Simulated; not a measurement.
# VTe3Mo: the cost of one run

Computed with an electronic-structure code (DFT PBE, scalar-relativistic, plane waves, PAW, unless a step's input says otherwise).

1 further run of the same task is left out (it didn't finish).

### Step 1. The starting structure

It takes space group Pm-3m (No. 221, cubic). The conventional cell has a = 5.371 Å, b = 5.371 Å, c = 5.371 Å, α = 90.00°, β = 90.00°, γ = 90.00°. Around V (site symmetry m-3m) lie 6 Te at 2.69 Å. Around Te (site symmetry 4/mmm) lie 2 V at 2.69 Å and 4 Mo at 3.80 Å. Mo (site symmetry m-3m) is surrounded by 12 Te at 3.80 Å.

Coordinates:

```cif
data_structure
_symmetry_space_group_name_H-M 'Pm-3m'
_symmetry_Int_Tables_number 221
_cell_length_a 5.3708
_cell_length_b 5.3708
_cell_length_c 5.3708
_cell_angle_alpha 90.000
_cell_angle_beta 90.000
_cell_angle_gamma 90.000
_cell_volume 154.93
loop_
_atom_site_label
_atom_site_type_symbol
_atom_site_symmetry_multiplicity
_atom_site_Wyckoff_symbol
_atom_site_fract_x
_atom_site_fract_y
_atom_site_fract_z
_atom_site_occupancy
V1 V 1 b 0.50000 0.50000 0.50000 1
Te1 Te 3 c 0.00000 0.50000 0.50000 1
Mo1 Mo 1 a 0.00000 0.00000 0.00000 1
```

The cell is invented: species swapped into a database cell of Ba3SbN (Pm-3m, No. 221), with Te on the Ba sites, Mo on the Sb sites and V on the N sites. The dimensions are guesses.

### Step 2. A first look at the guess

File input.yaml:

```yaml
crystal:
  lattice:
    - [5.37084017, 0.0, 0.0]
    - [0.0, 5.37084017, 0.0]
    - [0.0, 0.0, 5.37084017]
  atoms:
    - { symbol: V, position: [0.5, 0.5, 0.5], spin: 2.0 }
    - { symbol: Te, position: [0.0, 0.5, 0.5] }
    - { symbol: Te, position: [0.5, 0.0, 0.5] }
    - { symbol: Te, position: [0.5, 0.5, 0.0] }
    - { symbol: Mo, position: [0.0, 0.0, 0.0] }
basis:
  ecutwfc: 420
kpoints:
  mp_grid: { grid: [4, 4, 4] }
hamiltonian:
  xc: pbe
scf:
  occupations: { method: gaussian, width: 0.1 }
  lower_state_search: "off"
output:
  forces: true
  stress: true
  eigenvalues: true
  populations: true
magnetization:
  spin_polarized: true
```

Run with:

```sh
$ dft run input.yaml --threads 1 --pin off --max-ram 2560MiB --backend cpu --events-out ev --progress --plain --runs-dir out
```

What time and memory should one allow on 1 thread of Intel Xeon Platinum 8488C (Sapphire Rapids), shared host?

About 24 s, with a peak of 0.55 GiB.
